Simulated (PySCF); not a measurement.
# PdF4: edits of the settings

Aim: run a base script for PdF4, then edit it and compare.

Program: PySCF 2.14.0. Level of theory: each script names its method and basis. These are calculated values, not measurements.

4 further runs of the same task are left out: 4 that didn't finish.

**1. Where the work starts**

PdF4: 5 atoms, charge 0, spin multiplicity 1.

Bond lengths: Pd1–F2 1.929 Å, Pd1–F3 1.929 Å, Pd1–F4 1.877 Å, Pd1–F5 1.877 Å. Angles: F2–Pd1–F3 168.0°, F2–Pd1–F4 93.9°, F2–Pd1–F5 93.9°, F3–Pd1–F4 93.9°, F3–Pd1–F5 93.9°, F4–Pd1–F5 99.1°.

As a file:

```xyz
5
F4Pd
Pd    0.00000    0.00000   -0.21410
F     0.00000    1.91870   -0.41550
F     0.00000   -1.91870   -0.41550
F     1.42750    0.00000    1.00400
F    -1.42750    0.00000    1.00400
```

**2. The base run**

The input, input.py:

```python
from pyscf import gto, scf

mol = gto.M(
    atom='Pd 0 0 -0.2141; F 0 1.9187 -0.4155; F 0 -1.9187 -0.4155; F 1.4275 0 1.004; F -1.4275 0 1.004',
    basis='sbkjc',
    ecp={'Pd': 'sbkjc', 'F': 'sbkjc'},
    charge=0,
    spin=0,
    verbose=4,
)
mf = scf.RHF(mol)
mf.level_shift = 0.3
mf.kernel()
mf.dip_moment()
print('orbital energies (hartree):', mf.mo_energy[..., max(0, mol.nelec[1]-3):mol.nelec[0]+3].round(4))
```

Launch:

```bash
> OMP_NUM_THREADS=1 python input.py
```

Its log is not repeated here.

Base result: E(SCF) = -221.283114 Eh, μ = 2.82 D.

**3. Lanl2dz**

Variant 1 changes basis set: sbkjc → lanl2dz. The core potential changes with it: totals don't compare.

input.py: that of step 2 with these lines changed.

```diff
@@ -4,4 +4,4 @@
     atom='Pd 0 0 -0.2141; F 0 1.9187 -0.4155; F 0 -1.9187 -0.4155; F 1.4275 0 1.004; F -1.4275 0 1.004',
-    basis='sbkjc',
-    ecp={'Pd': 'sbkjc', 'F': 'sbkjc'},
+    basis='lanl2dz',
+    ecp={'Pd': 'lanl2dz'},
     charge=0,
```

Launch:

```bash
> OMP_NUM_THREADS=1 python input.py
```

The program printed:

```text
PySCF version 2.14.0

[INPUT] verbose = 4
[INPUT] num. atoms = 5
[INPUT] num. electrons = 54
[INPUT] charge = 0
[INPUT] spin (= nelec alpha-beta = 2S) = 0
[INPUT] symmetry False subgroup None
[INPUT] Mole.unit = angstrom
[INPUT] Symbol           X                Y                Z      unit          X                Y                Z       unit  Magmom
[INPUT]  1 Pd     0.000000000000   0.000000000000  -0.214100000000 AA    0.000000000000   0.000000000000  -0.404590363269 Bohr   0.0
[INPUT]  2 F      0.000000000000   1.918700000000  -0.415500000000 AA    0.000000000000   3.625817515203  -0.785181204757 Bohr   0.0
[INPUT]  3 F      0.000000000000  -1.918700000000  -0.415500000000 AA    0.000000000000  -3.625817515203  -0.785181204757 Bohr   0.0
[INPUT]  4 F      1.427500000000   0.000000000000   1.004000000000 AA    2.697584042817   0.000000000000   1.897285029063 Bohr   0.0
[INPUT]  5 F     -1.427500000000   0.000000000000   1.004000000000 AA   -2.697584042817   0.000000000000   1.897285029063 Bohr   0.0

nuclear repulsion = 268.070415008765
number of shells = 27
number of NR pGTOs = 143
number of NR cGTOs = 58
basis = lanl2dz
ecp = {'Pd': 'lanl2dz'}

******** <class 'pyscf.scf.hf.RHF'> ********
method = RHF
initial guess = minao
damping factor = 0
level_shift factor = 0.3
DIIS = <class 'pyscf.scf.diis.CDIIS'>
diis_start_cycle = 1
diis_space = 8
diis_damp = 0
SCF conv_tol = 1e-09
SCF conv_tol_grad = None
SCF max_cycles = 50
direct_scf = True
direct_scf_tol = 1e-13
Set gradient conv threshold to 3.16228e-05
Initial guess from minao.
init E= -521.283867150609
  HOMO = 0.234234200103843  LUMO = 0.303446555010718  gap/eV = 1.88336
cycle= 1 E= -521.505999293827  delta_E= -0.222  |g|= 2.87  |ddm|= 3.83
  HOMO = -0.495992332976713  LUMO = -0.380248693714545  gap/eV = 3.14954
cycle= 2 E= -522.193116781311  delta_E= -0.687  |g|= 2.28  |ddm|= 3.62
  HOMO = -0.586089839658629  LUMO = -0.0269410702124766  gap/eV = 15.21521
cycle= 3 E= -523.298622294313  delta_E= -1.11  |g|= 0.527  |ddm|= 1.29
  HOMO = -0.565619826238549  LUMO = 0.140950944196399  gap/eV = 19.22677
cycle= 4 E= -523.378483468201  delta_E= -0.0799  |g|= 0.126  |ddm|= 0.398
  HOMO = -0.565827205496225  LUMO = 0.122164374256355  gap/eV = 18.72120
cycle= 5 E= -523.386092292342  delta_E= -0.00761  |g|= 0.0554  |ddm|= 0.144
  HOMO = -0.577230465564297  LUMO = 0.11384174182756  gap/eV = 18.80503
cycle= 6 E= -523.387658786781  delta_E= -0.00157  |g|= 0.0324  |ddm|= 0.0714
  HOMO = -0.576488126636214  LUMO = 0.110089042212574  gap/eV = 18.68272
cycle= 7 E= -523.388171803891  delta_E= -0.000513  |g|= 0.0127  |ddm|= 0.0426
  HOMO = -0.578553162925683  LUMO = 0.10803200923726  gap/eV = 18.68293
cycle= 8 E= -523.38830118951  delta_E= -0.000129  |g|= 0.00588  |ddm|= 0.0264
  HOMO = -0.578379109379571  LUMO = 0.108358268717712  gap/eV = 18.68708
cycle= 9 E= -523.388329518042  delta_E= -2.83e-05  |g|= 0.00312  |ddm|= 0.0103
  HOMO = -0.578221062362075  LUMO = 0.108587301634213  gap/eV = 18.68901
cycle= 10 E= -523.388338795116  delta_E= -9.28e-06  |g|= 0.00149  |ddm|= 0.00627
  HOMO = -0.578078101752285  LUMO = 0.108786248820279  gap/eV = 18.69053
cycle= 11 E= -523.388341583006  delta_E= -2.79e-06  |g|= 0.000623  |ddm|= 0.00393
  HOMO = -0.578050286691584  LUMO = 0.108817185825754  gap/eV = 18.69062
cycle= 12 E= -523.388342187002  delta_E= -6.04e-07  |g|= 0.000292  |ddm|= 0.00188
  HOMO = -0.57804719430622  LUMO = 0.108813797594328  gap/eV = 18.69044
cycle= 13 E= -523.388342341725  delta_E= -1.55e-07  |g|= 0.000141  |ddm|= 0.001
  HOMO = -0.57804925566879  LUMO = 0.108819741905073  gap/eV = 18.69066
cycle= 14 E= -523.388342377923  delta_E= -3.62e-08  |g|= 7.36e-05  |ddm|= 0.000486
  HOMO = -0.578044470835059  LUMO = 0.108823121101266  gap/eV = 18.69062
cycle= 15 E= -523.388342388543  delta_E= -1.06e-08  |g|= 3.48e-05  |ddm|= 0.00029
  HOMO = -0.578048233733155  LUMO = 0.108821887489565  gap/eV = 18.69069
cycle= 16 E= -523.388342390901  delta_E= -2.36e-09  |g|= 1.57e-05  |ddm|= 0.000146
  HOMO = -0.578047024827431  LUMO = 0.108821651432749  gap/eV = 18.69065
cycle= 17 E= -523.388342391317  delta_E= -4.17e-10  |g|= 7.71e-06  |ddm|= 6.24e-05
  HOMO = -0.578047508316626  LUMO = -0.191178636198297  gap/eV = 10.52724
Extra cycle  E= -523.388342391379  delta_E= -6.12e-11  |g|= 5.04e-06  |ddm|= 1.66e-05
converged SCF energy = -523.388342391379
Dipole moment(X, Y, Z, Debye):  0.00000, -0.00000, -3.14755
orbital energies (hartree): [-0.6176 -0.6167 -0.578  -0.1912 -0.1418  0.0213]
```

Run time: 1.6 s. Hardware: 1 thread of Arm Neoverse N1, shared host.

This run: E(SCF) = -523.388342 Eh, μ = 3.15 D.

**4. Electric field 0.2 a.u.**

Variant 2 changes electric field: none → 0.2 a.u.

input.py: that of step 2 with these lines changed.

```diff
@@ -11,2 +11,7 @@
 mf = scf.RHF(mol)
+field = 0.2  # electric field along z, atomic units
+h = mf.get_hcore() + field*mol.intor('int1e_r')[2]
+mf.get_hcore = lambda *args: h
+e_nuc = mol.energy_nuc() - field*mol.atom_charges() @ mol.atom_coords()[:, 2]
+mf.energy_nuc = lambda *args: e_nuc
 mf.level_shift = 0.3
```

Launch:

```bash
> OMP_NUM_THREADS=1 python input.py
```

The program printed:

```text
[... 4 set-up lines left out, the same as in an earlier log ...]
[INPUT] num. electrons = 46
[... 11 set-up lines left out, the same as in an earlier log ...]
nuclear repulsion = 193.317973853832
[... 1 set-up line left out, the same as in an earlier log ...]
number of NR pGTOs = 121
number of NR cGTOs = 63
basis = sbkjc
ecp = {'Pd': 'sbkjc', 'F': 'sbkjc'}
[... 17 set-up lines left out, the same as in an earlier log ...]
init E= -196.843408388
  HOMO = 0.357885627069177  LUMO = 0.361122394562327  gap/eV = 0.08808
cycle= 1 E= -206.439239986447  delta_E= -9.6  |g|=  6.6  |ddm|= 15.2
  HOMO = -1.21744517559546  LUMO = -1.19268957056638  gap/eV = 0.67363
cycle= 2 E= -198.26068899227  delta_E= 8.18  |g|= 11.5  |ddm|= 18.6
  HOMO = -0.95703495068884  LUMO = -0.948155483604666  gap/eV = 0.24162
cycle= 3 E= -215.902902001052  delta_E= -17.6  |g|= 5.67  |ddm|= 7.84
  HOMO = -0.649009911967612  LUMO = -0.347079760643526  gap/eV = 8.21594
cycle= 4 E= -219.329122170875  delta_E= -3.43  |g|= 3.23  |ddm|= 5.46
  HOMO = -0.417058037285247  LUMO = -0.363978755358012  gap/eV = 1.44436
cycle= 5 E= -221.209139540556  delta_E= -1.88  |g|= 1.63  |ddm|= 3.91
  HOMO = -0.501912791943047  LUMO = -0.153390867875009  gap/eV = 9.48376
cycle= 6 E= -222.073364124329  delta_E= -0.864  |g|= 0.482  |ddm|= 3.09
  HOMO = -0.593938796109829  LUMO = -0.0397562864823424  gap/eV = 15.08007
cycle= 7 E= -222.242027292829  delta_E= -0.169  |g|= 0.384  |ddm|= 1.94
  HOMO = -0.648426816356702  LUMO = -0.065895345699273  gap/eV = 15.85149
cycle= 8 E= -222.304679845972  delta_E= -0.0627  |g|= 0.32  |ddm|= 0.95
  HOMO = -0.673612844814642  LUMO = -0.0803758927118308  gap/eV = 16.14280
cycle= 9 E= -222.350779057354  delta_E= -0.0461  |g|= 0.15  |ddm|= 0.682
  HOMO = -0.691038274906553  LUMO = -0.0760656543448732  gap/eV = 16.73426
cycle= 10 E= -222.371508048161  delta_E= -0.0207  |g|= 0.0725  |ddm|= 0.454
  HOMO = -0.693506552918413  LUMO = -0.0745205515323892  gap/eV = 16.84347
cycle= 11 E= -222.380042525644  delta_E= -0.00853  |g|= 0.0571  |ddm|= 0.207
  HOMO = -0.692484104622518  LUMO = -0.0648694939412504  gap/eV = 17.07826
cycle= 12 E= -222.38824850728  delta_E= -0.00821  |g|= 0.0444  |ddm|= 0.242
  HOMO = -0.692337426568289  LUMO = -0.0644493516932929  gap/eV = 17.08570
cycle= 13 E= -222.393102246413  delta_E= -0.00485  |g|= 0.0365  |ddm|= 0.178
  HOMO = -0.691671974345482  LUMO = -0.065065728052792  gap/eV = 17.05082
cycle= 14 E= -222.397943365879  delta_E= -0.00484  |g|= 0.0272  |ddm|= 0.211
  HOMO = -0.690721841205082  LUMO = -0.0621949402865098  gap/eV = 17.10309
cycle= 15 E= -222.402314307964  delta_E= -0.00437  |g|= 0.0231  |ddm|= 0.25
  HOMO = -0.689813206146728  LUMO = -0.0608457496931774  gap/eV = 17.11508
cycle= 16 E= -222.404144291959  delta_E= -0.00183  |g|= 0.0176  |ddm|= 0.131
  HOMO = -0.689315960098086  LUMO = -0.0592312708127043  gap/eV = 17.14548
cycle= 17 E= -222.406577223583  delta_E= -0.00243  |g|= 0.0158  |ddm|= 0.267
  HOMO = -0.688456374256932  LUMO = -0.0564251768045931  gap/eV = 17.19844
cycle= 18 E= -222.407248296613  delta_E= -0.000671  |g|= 0.00914  |ddm|= 0.124
  HOMO = -0.688654550802349  LUMO = -0.056846135204724  gap/eV = 17.19238
cycle= 19 E= -222.407409038495  delta_E= -0.000161  |g|= 0.00554  |ddm|= 0.0493
  HOMO = -0.688495525563523  LUMO = -0.056444770723167  gap/eV = 17.19898
cycle= 20 E= -222.407505696967  delta_E= -9.67e-05  |g|= 0.00406  |ddm|= 0.0591
  HOMO = -0.688408330665839  LUMO = -0.0558389820629088  gap/eV = 17.21309
cycle= 21 E= -222.407526815279  delta_E= -2.11e-05  |g|= 0.00168  |ddm|= 0.0245
  HOMO = -0.688408830947794  LUMO = -0.0558181188529154  gap/eV = 17.21367
cycle= 22 E= -222.407529800254  delta_E= -2.98e-06  |g|= 0.00131  |ddm|= 0.01
  HOMO = -0.6884442046551  LUMO = -0.0559116414084624  gap/eV = 17.21209
cycle= 23 E= -222.40753063801  delta_E= -8.38e-07  |g|= 0.000691  |ddm|= 0.00342
  HOMO = -0.688456260510058  LUMO = -0.0559122751397885  gap/eV = 17.21240
cycle= 24 E= -222.407530968949  delta_E= -3.31e-07  |g|= 0.000341  |ddm|= 0.00121
  HOMO = -0.68843609615917  LUMO = -0.0558590755888799  gap/eV = 17.21330
cycle= 25 E= -222.407531087411  delta_E= -1.18e-07  |g|= 0.000139  |ddm|= 0.000839
  HOMO = -0.688433499342668  LUMO = -0.0558497239479312  gap/eV = 17.21348
cycle= 26 E= -222.407531111298  delta_E= -2.39e-08  |g|= 7.21e-05  |ddm|= 0.000442
  HOMO = -0.688432046741636  LUMO = -0.0558458421849961  gap/eV = 17.21355
cycle= 27 E= -222.40753111821  delta_E= -6.91e-09  |g|= 4e-05  |ddm|= 0.00031
  HOMO = -0.688432103103583  LUMO = -0.055842265761763  gap/eV = 17.21365
cycle= 28 E= -222.407531119682  delta_E= -1.47e-09  |g|= 2.4e-05  |ddm|= 0.000208
  HOMO = -0.688432954907504  LUMO = -0.0558423393950624  gap/eV = 17.21367
cycle= 29 E= -222.4075311201  delta_E= -4.18e-10  |g|= 1.32e-05  |ddm|= 7.66e-05
  HOMO = -0.688433573372005  LUMO = -0.355844317771401  gap/eV = 9.05021
Extra cycle  E= -222.407531120255  delta_E= -1.55e-10  |g|= 1.02e-05  |ddm|= 2.55e-05
converged SCF energy = -222.407531120255
Dipole moment(X, Y, Z, Debye):  0.00000,  0.00000, 32.48793
orbital energies (hartree): [-0.8007 -0.7753 -0.6884 -0.3558 -0.2958 -0.2601]
```

It took 1.8 s on 1 thread of Arm Neoverse N1, shared host.

The electric field (0.2 a.u.) was meant as a poor choice, so the numbers below may not describe PdF4 as the base run means it. Outcome: E(SCF) = -222.407531 Eh, μ = 32.49 D (reversed against the base).

**5. Second-order solver on**

Variant 3 changes second-order solver: off → on.

input.py: that of step 2 with these lines changed.

```diff
@@ -12,2 +12,3 @@
 mf.level_shift = 0.3
+mf = mf.newton()
 mf.kernel()
```

Launch:

```bash
> OMP_NUM_THREADS=1 python input.py
```

The program printed:

```text
[... 23 set-up lines left out, the same as in an earlier log ...]
******** <class 'pyscf.soscf.newton_ah.SecondOrderRHF'> ********
method = SecondOrderRHF
[... 12 set-up lines left out, the same as in an earlier log ...]
******** <class 'pyscf.scf.hf.RHF'> Newton solver flags ********
SCF tol = 1e-09
conv_tol_grad = None
max. SCF cycles = 50
[... 2 set-up lines left out, the same as in an earlier log ...]
max_cycle_inner = 12
max_stepsize = 0.05
ah_start_tol = 1e+09
ah_level_shift = 0
ah_conv_tol = 1e-12
ah_lindep = 1e-14
ah_start_cycle = 1
ah_max_cycle = 40
ah_grad_trust_region = 2.5
kf_interval = 4
kf_trust_region = 5
canonicalization = True
Set conv_tol_grad to 3.16228e-05
[... 1 set-up line left out, the same as in an earlier log ...]
  HOMO = 0.151380279972994  LUMO = 0.155845219369202  gap/eV = 0.12150
Initial guess E= -202.891986381961  |g|= 7.00323
macro= 0  E= -213.562662088865  delta_E= -10.6707  |g|= 5.33941  3 KF 15 JK
macro= 1  E= -218.664526855999  delta_E= -5.10186  |g|= 3.14591  3 KF 15 JK
macro= 2  E= -220.614950016938  delta_E= -1.95042  |g|= 1.37966  3 KF 15 JK
macro= 3  E= -221.238243224646  delta_E= -0.623293  |g|= 0.605839  3 KF 16 JK
macro= 4  E= -221.38979444093  delta_E= -0.151551  |g|= 0.127737  4 KF 19 JK
macro= 5  E= -221.40247611852  delta_E= -0.0126817  |g|= 0.146653  2 KF 8 JK
macro= 6  E= -221.407966824746  delta_E= -0.00549071  |g|= 1.59894e-05  6 KF 26 JK
macro= 7  E= -221.407966824749  delta_E= -2.55795e-12  |g|= 8.5242e-06  1 KF 2 JK
Canonicalize SCF orbitals
macro X = 8  E=-221.407966824749  |g|= 8.5242e-06  total 26 KF 125 JK
converged SCF energy = -221.407966824749
Dipole moment(X, Y, Z, Debye): -0.00000, -0.00000, -4.38467
orbital energies (hartree): [-0.6212 -0.5856 -0.5636 -0.2803 -0.1951  0.0087]
```

It took 3.4 s on 1 thread of Arm Neoverse N1, shared host; peak memory 0.13 GiB.

Result: E(SCF) = -221.407967 Eh (-3.3974 eV from the base), 8 macro-iterations, μ = 4.38 D.

**6. Side by side**

```
                                  run  E(SCF) (hartree)  from base (eV)   cycles  gap (eV)  SCF dipole (D)
                                 base       -221.283114               0       37      8.62            2.82
                              lanl2dz       -523.388342  not comparable       17     10.53            3.15
electric field 0.2 a.u. (poor choice)       -222.407531  not comparable       29      9.05           32.49
               second-order solver on       -221.407967         -3.3974  8 macro      7.71            4.38
```

Distance from each run's final energy (log10 hartree) by cycle:

```
                                  run  cycle 1  cycle 2  cycle 3  cycle 5  cycle 8  cycle 12
                                 base      1.2      1.4      0.9      0.3     -0.4      -0.3
                              lanl2dz      0.3      0.1     -1.0     -2.6     -4.4      -6.7
electric field 0.2 a.u. (poor choice)      1.2      1.4      0.8      0.1     -1.0      -1.7
               second-order solver on      0.9      0.4     -0.1     -1.7    < -11      done
```

**Reading.** With second-order solver on the SCF ends in another solution, 3.40 eV lower: the path to self-consistency decides the state here. Rows marked «poor choice» come from settings spoiled on purpose.
